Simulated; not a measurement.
# SrTlF3: one candidate of a structure search, part 3 of 3

Aim: relax a trial structure of SrTlF3 and see where it ends.

DFT PBE, scalar-relativistic, plane waves, PAW. Earlier steps stand in the parts before.

## Step 4: Full relaxation

The end of the coarse run is made exact in the group found at a tolerance of 0.06 Å and reduced to its primitive cell.

input.yaml reads:

```yaml
crystal:
  lattice:
    - [4.7731270931, 0.0, 0.0]
    - [0.0, 4.7731270931, 0.0]
    - [0.0, 0.0, 4.7731270931]
  atoms:
    - { symbol: Sr, position: [0.5, 0.5, 0.5] }
    - { symbol: Tl, position: [0.0, 0.0, 0.0] }
    - { symbol: F, position: [0.5, 0.5, 0.0] }
    - { symbol: F, position: [0.0, 0.5, 0.5] }
    - { symbol: F, position: [0.5, 0.0, 0.5] }
basis:
  ecutwfc: 420
kpoints:
  mp_grid: { grid: [6, 6, 6] }
hamiltonian:
  xc: pbe
scf:
  occupations: { method: gaussian, width: 0.02 }
output:
  forces: true
  stress: true
  eigenvalues: true
  write_density: true
  write_potential: true
  elf: true
  volumetric_format: npy
relax:
  adjacent_minimum: "off"
  f_tol: 0.01
  max_steps: 80
  cell: { stress_tol: 0.05 }
```

Run with:

```sh
$ dft run input.yaml --threads 1 --pin off --max-ram 2560MiB --backend cpu --events-out ev --progress --plain --runs-dir out
```

The program printed, shortened:

```text
Warning: RAYON_NUM_THREADS=1 ignored (pool sized by the plan → 1); use --threads N
[...]
Pseudopotentials: kind: paw
Pseudopotential: Sr, paw, valence charge 10, recommended cutoff 420 eV (normal), Sr.paw
Pseudopotential: Tl, paw, valence charge 13, recommended cutoff 420 eV (normal), Tl.paw
Pseudopotential: F, paw, valence charge 7, recommended cutoff 420 eV (normal), F.paw
Functional definition: PBE
[...]
Crystal: 5 atoms, lattice volume = 108.745 Å³
[...]
  F+E_penalty+E_count = -17419.89935618 eV   max|allowed force component| = 3.524e-29 eV/Å   (the final SCF, on the basis selected at the relaxed cell)
  cell:  # Å, volume = 108.7449 Å³
    - [4.7731270931, 0.0, 0.0]
    - [0.0, 4.7731270931, 0.0]
    - [0.0, 0.0, 4.7731270931]
  atoms:
    - { symbol: Sr, position: [0.5, 0.5, 0.5] }
    - { symbol: Tl, position: [0.0, 0.0, 0.0] }
    - { symbol: F, position: [0.5, 0.5, 0.0] }
    - { symbol: F, position: [0.0, 0.5, 0.5] }
    - { symbol: F, position: [0.5, 0.0, 0.5] }
```

Run time: 4.2 s. Hardware: 1 thread of Intel Xeon 6975P-C (Granite Rapids), shared host; peak memory 0.44 GiB.

Relaxation path:

| step | E - E(step 1) (eV/cell) | largest force component (eV/Å) | pressure (GPa) | volume (Å³) |
| --- | --- | --- | --- | --- |
| 1 | 0.0000 | 0.0000 | 0.00 | 108.74 |
| 2 | 0.0000 | 0.0000 | 0.00 | 108.74 |

Step 1 is the start. Step 2 repeats the geometry before it on a plane-wave basis chosen anew for that cell, so its energy need not be comparable with the rows above.

|  | before | after | change |
| --- | --- | --- | --- |
| a (Å) | 4.773 | 4.773 | 0.0 % |
| b (Å) | 4.773 | 4.773 | 0.0 % |
| c (Å) | 4.773 | 4.773 | 0.0 % |
| volume (Å³/atom) | 21.75 | 21.75 | 0.0 % |
| shortest distance (Å) | 2.387 | 2.387 | 0.0 % |
| space group (0.01 Å) | Pm-3m | Pm-3m | same |

The run keeps the 48 symmetry operations of the start, so it could not have lowered the symmetry.

Density in a lattice plane of the grid's cell (edges 4.77 and 4.77 Å, at 0.500 of the third edge), which holds Sr and F.

Values in e/Å³, 12 rows by 12 columns:
```
 0.01  0.01  0.02  0.08  0.42  2.54  6.10  2.54  0.42  0.08  0.02  0.01
 0.02  0.02  0.02  0.04  0.15  0.46  0.75  0.46  0.15  0.04  0.02  0.02
 0.10  0.08  0.04  0.04  0.09  0.22  0.31  0.22  0.09  0.04  0.04  0.08
 0.68  0.42  0.15  0.09  0.30  0.94  1.38  0.94  0.30  0.09  0.15  0.42
 5.99  2.54  0.46  0.22  0.94  2.54  2.71  2.54  0.94  0.22  0.46  2.54
14.00  6.10  0.75  0.31  1.38  2.71  1.05  2.71  1.38  0.31  0.75  6.10
 5.99  2.54  0.46  0.22  0.94  2.54  2.71  2.54  0.94  0.22  0.46  2.54
 0.68  0.42  0.15  0.09  0.30  0.94  1.38  0.94  0.30  0.09  0.15  0.42
 0.10  0.08  0.04  0.04  0.09  0.22  0.31  0.22  0.09  0.04  0.04  0.08
 0.02  0.02  0.02  0.04  0.15  0.46  0.75  0.46  0.15  0.04  0.02  0.02
 0.01  0.01  0.02  0.08  0.42  2.54  6.10  2.54  0.42  0.08  0.02  0.01
 0.01  0.01  0.02  0.10  0.68  5.99 14.00  5.99  0.68  0.10  0.02  0.01
```
Columns run along the first of these edges and rows up along the second, over one cell in 12 and 12 even steps from the bottom left corner. Atoms in the plane (fractional): Sr at (0.50, 0.50), F at (0.50, 0.00), F at (0.00, 0.50).

ELF in the same plane.

Values, 12 rows by 12 columns:
```
0.01 0.01 0.02 0.26 0.67 0.81 0.76 0.81 0.67 0.26 0.02 0.01
0.04 0.02 0.01 0.05 0.29 0.54 0.64 0.54 0.29 0.05 0.01 0.02
0.35 0.26 0.05 0.01 0.04 0.07 0.10 0.07 0.04 0.01 0.05 0.26
0.74 0.67 0.29 0.04 0.48 0.83 0.86 0.83 0.48 0.04 0.29 0.67
0.75 0.81 0.54 0.07 0.83 0.84 0.58 0.84 0.83 0.07 0.54 0.81
0.39 0.76 0.64 0.10 0.86 0.58 0.00 0.58 0.86 0.10 0.64 0.76
0.75 0.81 0.54 0.07 0.83 0.84 0.58 0.84 0.83 0.07 0.54 0.81
0.74 0.67 0.29 0.04 0.48 0.83 0.86 0.83 0.48 0.04 0.29 0.67
0.35 0.26 0.05 0.01 0.04 0.07 0.10 0.07 0.04 0.01 0.05 0.26
0.04 0.02 0.01 0.05 0.29 0.54 0.64 0.54 0.29 0.05 0.01 0.02
0.01 0.01 0.02 0.26 0.67 0.81 0.76 0.81 0.67 0.26 0.02 0.01
0.01 0.01 0.04 0.35 0.74 0.75 0.39 0.75 0.74 0.35 0.04 0.01
```
Columns run along the first of these edges and rows up along the second, over one cell in 12 and 12 even steps from the bottom left corner. Atoms in the plane (fractional): Sr at (0.50, 0.50), F at (0.50, 0.00), F at (0.00, 0.50).

Both are smooth fields of the valence electrons: close to the nuclei they are not physical.

Maxima of ELF outside the ion cores: 0.83 in the shell around F, 0.6 Å from F.

## Step 5: Changing settings: n_extra_bands 2

input.yaml, as its differences from that of step 4:

```diff
@@ -19,14 +19,6 @@
   occupations: { method: gaussian, width: 0.02 }
+  n_extra_bands: 2
 output:
   forces: true
+  eigenvalues: true
   stress: true
-  eigenvalues: true
-  write_density: true
-  write_potential: true
-  elf: true
-  volumetric_format: npy
-relax:
-  adjacent_minimum: "off"
-  f_tol: 0.01
-  max_steps: 80
-  cell: { stress_tol: 0.05 }
```

Run with:

```sh
$ dft run input.yaml --threads 1 --pin off --max-ram 2560MiB --backend cpu --events-out ev --progress --plain --runs-dir out
```

The program printed, shortened:

```text
Warning: RAYON_NUM_THREADS=1 ignored (pool sized by the plan → 1); use --threads N
scf.n_extra_bands = 2 over 22 filled bands (N_el = 44.0): the run solves 24 bands
[...]
[... 4 set-up lines as earlier in the session ...]
[...]
  atom   2  Tl    -0.00000000     0.00000000    -0.00000000
  atom   3  F      0.00000000     0.00000000    -0.00000000
  atom   4  F      0.00000000     0.00000000     0.00000000
  atom   5  F      0.00000000    -0.00000000     0.00000000
[...]
--- Stress (GPa, compression-positive) ---
       -0.000303      -0.000000       0.000000
       -0.000000      -0.000303       0.000000
       -0.000000       0.000000      -0.000303
  P = ⅓ Tr σ = -0.0003 GPa (-0.003 kbar)
--- Band table (eV; the first three rows and the last of 20) ---
[... band rows left out ...]
[...]
```

Wall time 1.5 s (1 thread of Intel Xeon 6975P-C (Granite Rapids), shared host); peak memory 0.42 GiB.

| run | ending | energy change | pressure (GPa) | gap (eV) | force (eV/Å) | cycles | time |
| --- | --- | --- | --- | --- | --- | --- | --- |
| step 4 | converged | 0 | 0.0 | 4.40 | 0.00 | - | 4.2 s |
| variant | converged | 0.0 meV/atom | 0.0 | 4.40 | 0.00 | 6 | 1.5 s |

Same state: the changed band count leaves the energy within 0.5 meV/atom.

## Step 6: What came out

This closing draws on all 3 parts. Changes of volume or cell count from the first structure of part 1.

| quantity | value |
| --- | --- |
| symmetry at the end (tolerance 0.02 Å) | space group Pm-3m (No. 221) |
| conventional cell | a = 4.773 Å, b = 4.773 Å, c = 4.773 Å, α = 90.00°, β = 90.00°, γ = 90.00° |
| volume | 21.75 Å³/atom |
| energy over the elements (uncorrected; H, N, O, F and Cl as molecules) | -2.95 eV/atom |
| gap on the mesh | 4.40 eV |

**Reading.** The symmetry goes from space group R-3m (No. 166) to space group Pm-3m (No. 221), and the volume per atom grows by 25.8 % from the first guess. A negative formation energy is needed for stability but isn't enough; other structures and compounds were not set against it here. No finished test with a distortion of lower symmetry is shown, so the end may be a saddle point. Spin-orbit coupling is left out, which matters for the bands of Tl.
